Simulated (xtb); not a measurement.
# One shape, several levels: doublet C2H9GeNSi+

We compute a comparison of 3 runs (GFN2-xTB, GFN0-xTB, GFN1-xTB) of doublet C2H9GeNSi+. 

Program for the calculation: xtb 6.7.1.

15 further runs of the same task are left out: 15 set aside as unsound or not needed.

### Step 1. Starting point

C2H9GeNSi+ has 14 atoms, charge +1, and is taken as a doublet. As SMILES of the parent species, `[CH3][GeH]1[CH2][SiH2][NH]1`. Geometry: a GFN2-xTB relaxation, a rough one for these elements and not checked as a minimum. That shape belongs to the parent species and isn't relaxed for this state.

Bond lengths: C1–Ge2 1.983 Å, Ge2–C3 1.985 Å, C3–Si4 1.918 Å, Ge2–N5 1.857 Å, Si4–N5 1.724 Å, C1–H6 1.086 Å, C1–H7 1.087 Å, C1–H8 1.087 Å, Ge2–H9 1.529 Å, C3–H10 1.085 Å, C3–H11 1.086 Å, Si4–H12 1.467 Å, Si4–H13 1.465 Å, N5–H14 1.005 Å. Some angles: C1–Ge2–C3 119.6°, C1–Ge2–N5 111.7°, C3–Ge2–N5 82.9°, Ge2–C3–Si4 89.0°, C3–Si4–N5 88.5°, Ge2–N5–Si4 99.5°, C1–Ge2–H9 110.8°, C3–Ge2–H9 118.7°, N5–Ge2–H9 109.3°, Ge2–C1–H6 111.0°.

### Step 2. Energy and forces at GFN2-xTB (run 1)

coord

```
$coord
     -2.493814874885      2.056229893467     -2.804372466206  c
     -0.727506763458      1.516070578004      0.456538934448  ge
      2.853599831752      0.400584143898      0.461187660715  c
      1.767630919714     -2.857681640182      1.618229172301  si
     -1.281385490586     -1.712243047001      1.713433574459  n
     -2.019418028559      3.886202878032     -3.603235288130  h
     -4.529427856332      1.966959231339     -2.547313021473  h
     -1.936043311940      0.594507838807     -4.135703418266  h
     -1.575351286533      3.462582972674      2.416581768171  h
      4.083093442956      1.396602092405      1.764645152437  h
      3.751011871076      0.401094369952     -1.384111002721  h
      2.183502947960     -4.868520312135     -0.244133718040  h
      2.772814039925     -3.567500567114      4.098853758836  h
     -2.848705441090     -2.674907329408      2.189398893469  h
$end
```

On the command line:

```console
$ xtb coord --gfn 2 -c 1 -u 1 --grad > coord.out
```

What it wrote:

```text
* xtb version 6.7.1
[...]
          :  # basis functions                  41          :
[...]
          :  # electrons                        29          :
[...]
          :  Hamiltonian                  GFN2-xTB          :
[...]
          :  net charge                          1          :
          :  unpaired electrons                  1          :
[...]
   *** convergence criteria satisfied after 20 iterations ***
[...]
         ::                     SUMMARY                     ::
         :::::::::::::::::::::::::::::::::::::::::::::::::::::
         :: total energy             -14.963364098421 Eh    ::
         :: gradient norm              0.030401259307 Eh/a0 ::
         :: HOMO-LUMO gap              5.185501280049 eV    ::
         ::.................................................::
         :: SCC energy               -15.136554298632 Eh    ::
         :: -> isotropic ES            0.094901339873 Eh    ::
         :: -> anisotropic ES         -0.006215511050 Eh    ::
         :: -> anisotropic XC          0.006947945479 Eh    ::
         :: -> dispersion             -0.007929905539 Eh    ::
         :: repulsion energy           0.173190200211 Eh    ::
         :: add. restraining           0.000000000000 Eh    ::
         :: total charge               1.000000000035 e     ::
         :::::::::::::::::::::::::::::::::::::::::::::::::::::
[...]
        15        1.3275           -0.5742697             -15.6267 (HOMO)
        16                         -0.3837060             -10.4412 (LUMO)
[...]
     #   Z          covCN         q      C6AA      α(0)
     1   6 c        3.659    -0.141    23.530     6.961
     2  32 ge       4.159     0.232   166.785    23.174
     3   6 c        3.607    -0.186    24.779     7.193
     4  14 si       4.157     0.555    95.350    18.671
     5   7 n        2.511    -0.326    28.437     7.919
     6   1 h        0.925     0.116     1.648     2.007
     7   1 h        0.925     0.120     1.613     1.986
     8   1 h        0.925     0.113     1.671     2.021
     9   1 h        0.930     0.093     1.854     2.129
    10   1 h        0.925     0.093     1.848     2.126
    11   1 h        0.925     0.091     1.874     2.141
    12   1 h        0.917     0.016     2.800     2.617
    13   1 h        0.918     0.029     2.609     2.526
    14   1 h        0.861     0.197     1.120     1.658
[...]
molecular dipole:
                 x           y           z       tot (Debye)
 q only:        0.180      -0.506       0.371
   full:        0.148      -0.519       0.391       1.693
molecular quadrupole (traceless):
[...]
          | TOTAL ENERGY              -14.963364098421 Eh   |
          | GRADIENT NORM               0.030401259307 Eh/α |
          | HOMO-LUMO GAP               5.185501280049 eV   |
           -------------------------------------------------
[...]
```

Standard error:

```text
normal termination of xtb
```

Run time: 0.033 s. Hardware: 1 thread of Intel Xeon 6975P-C (Granite Rapids), shared host.

### Step 3. Energy and forces at GFN0-xTB (run 2)

geom.xyz

```xyz
14

C     -1.31967     1.08811    -1.48401
Ge    -0.38498     0.80227     0.24159
C      1.51006     0.21198     0.24405
Si     0.93539    -1.51222     0.85633
N     -0.67808    -0.90608     0.90671
H     -1.06863     2.05649    -1.90675
H     -2.39687     1.04087    -1.34798
H     -1.02451     0.31460    -2.18852
H     -0.83364     1.83232     1.27880
H      2.16068     0.73905     0.93381
H      1.98495     0.21225    -0.73244
H      1.15546    -2.57631    -0.12919
H      1.46731    -1.88784     2.16902
H     -1.50747    -1.41550     1.15858
```

On the command line:

```console
$ xtb --gfn 0 --grad -c 1 -u 1 -- geom.xyz > out.txt 2> xtb.err
```

What it wrote, cut to the lines that bear on the results:

```text
* xtb version 6.7.1
[...]
          :  # basis functions                  50          :
[...]
          :  # electrons                        29          :
[...]
 Zeroth order Hamiltonian       ...        0 min,  0.000 sec (  8.975%)
[...]
         ::                     SUMMARY                     ::
         :::::::::::::::::::::::::::::::::::::::::::::::::::::
         :: total energy             -14.289876570977 Eh    ::
         :: gradient norm              0.044344343473 Eh/a0 ::
         :: HOMO-LUMO gap              5.348171978070 eV    ::
         ::.................................................::
         :: H0 energy                -15.591126036468 Eh    ::
         :: repulsion energy           0.197331409277 Eh    ::
         :: electrostat energy         1.107454980058 Eh    ::
         :: -> Gsolv                   0.000000000000 Eh    ::
         ::    -> Gsasa                0.000000000000 Eh    ::
         ::    -> Gshift               0.000000000000 Eh    ::
         :: dispersion energy         -0.003536922362 Eh    ::
         :: short-range corr.         -0.000000001481 Eh    ::
         :: add. restraining           0.000000000000 Eh    ::
         :: total charge               1.000000000000 e     ::
         :::::::::::::::::::::::::::::::::::::::::::::::::::::
[...]
        15        1.0013           -0.4299445             -11.6994 (HOMO)
        16                         -0.2334028              -6.3512 (LUMO)
[...]
          | TOTAL ENERGY              -14.289876570977 Eh   |
          | GRADIENT NORM               0.044344343473 Eh/α |
          | HOMO-LUMO GAP               5.348171978070 eV   |
           -------------------------------------------------
[...]
```

Standard error:

```text
normal termination of xtb
```

Run time: 0.029 s. Hardware: 1 thread of Intel Xeon 6975P-C (Granite Rapids), shared host.

### Step 4. Energy and forces at GFN1-xTB (run 3)

.CHRG

```
1
```

.UHF

```
1
```

input.xyz

```xyz
14

C     -1.31967     1.08811    -1.48401
Ge    -0.38498     0.80227     0.24159
C      1.51006     0.21198     0.24405
Si     0.93539    -1.51222     0.85633
N     -0.67808    -0.90608     0.90671
H     -1.06863     2.05649    -1.90675
H     -2.39687     1.04087    -1.34798
H     -1.02451     0.31460    -2.18852
H     -0.83364     1.83232     1.27880
H      2.16068     0.73905     0.93381
H      1.98495     0.21225    -0.73244
H      1.15546    -2.57631    -0.12919
H      1.46731    -1.88784     2.16902
H     -1.50747    -1.41550     1.15858
```

On the command line:

```console
$ xtb --grad --gfn 1 -- input.xyz | tee out.txt
```

What it wrote:

```text
* xtb version 6.7.1
[...]
          :  # basis functions                  50          :
[...]
          :  # electrons                        29          :
[...]
          :  Hamiltonian                  GFN1-xTB          :
[...]
          :  net charge                          1          :
          :  unpaired electrons                  1          :
[...]
   *** convergence criteria satisfied after 15 iterations ***
[...]
         ::                     SUMMARY                     ::
         :::::::::::::::::::::::::::::::::::::::::::::::::::::
         :: total energy             -15.300817818300 Eh    ::
         :: gradient norm              0.044806102172 Eh/a0 ::
         :: HOMO-LUMO gap              5.733626936626 eV    ::
         ::.................................................::
         :: SCC energy               -15.468623626297 Eh    ::
         :: -> electrostatic           0.102668496398 Eh    ::
         :: repulsion energy           0.173213513577 Eh    ::
         :: dispersion energy         -0.005407705580 Eh    ::
         :: halogen bond corr.         0.000000000000 Eh    ::
         :: add. restraining           0.000000000000 Eh    ::
         :: total charge               1.000000000036 e     ::
         :::::::::::::::::::::::::::::::::::::::::::::::::::::
[...]
        15        1.2858           -0.5962536             -16.2249 (HOMO)
        16                         -0.3855467             -10.4913 (LUMO)
[...]
     #   Z sym  total        # sym  WBO       # sym  WBO       # sym  WBO
 ---------------------------------------------------------------------------
     1   6 C    3.884 --     6 H    0.937     8 H    0.936     7 H    0.935
                             2 Ge   0.898
     2  32 Ge   3.861 --     1 C    0.898     3 C    0.832     9 H    0.826
                             5 N    0.825     4 Si   0.208
     3   6 C    3.725 --    10 H    0.910    11 H    0.909     4 Si   0.879
                             2 Ge   0.832
     4  14 Si   4.121 --     5 N    1.218     3 C    0.879    12 H    0.856
                            13 H    0.832     2 Ge   0.208
     5   7 N    3.159 --     4 Si   1.218    14 H    0.893     2 Ge   0.825
     6   1 H    0.989 --     1 C    0.937
     7   1 H    0.988 --     1 C    0.935
     8   1 H    0.991 --     1 C    0.936
     9   1 H    0.956 --     2 Ge   0.826
[...]
          | TOTAL ENERGY              -15.300817818300 Eh   |
          | GRADIENT NORM               0.044806102172 Eh/α |
          | HOMO-LUMO GAP               5.733626936626 eV   |
           -------------------------------------------------
[...]
```

Standard error:

```text
normal termination of xtb
```

It took 0.034 s on 1 thread of Intel Xeon 6975P-C (Granite Rapids), shared host.

### Step 5. Overview of the runs

```tsv
run	level	energy (Eh)	HOMO energy (eV)	LUMO energy (eV)	dispersion energy (kJ/mol)	wall time
1	GFN2-xTB	-14.963364	-15.63	-10.44	-20.82	0.033 s
2	GFN0-xTB	-14.289877	-11.70	-6.35	-9.29	0.029 s
3	GFN1-xTB	-15.300818	-16.22	-10.49	-14.20	0.034 s
```

### Step 6. What came out

```
                          quantity          value
               run 3: total energy   -15.30082 Eh
run 3: HOMO energy (partly filled)      -16.22 eV
                run 3: LUMO energy      -10.49 eV
          run 3: dispersion energy  -14.20 kJ/mol
   run 3: largest force on an atom     1.586 eV/Å
```

Force-field and semi-empirical energies have zeros of their own, so their totals don't compare. All runs together took 0.096 s, the longest 0.034 s.
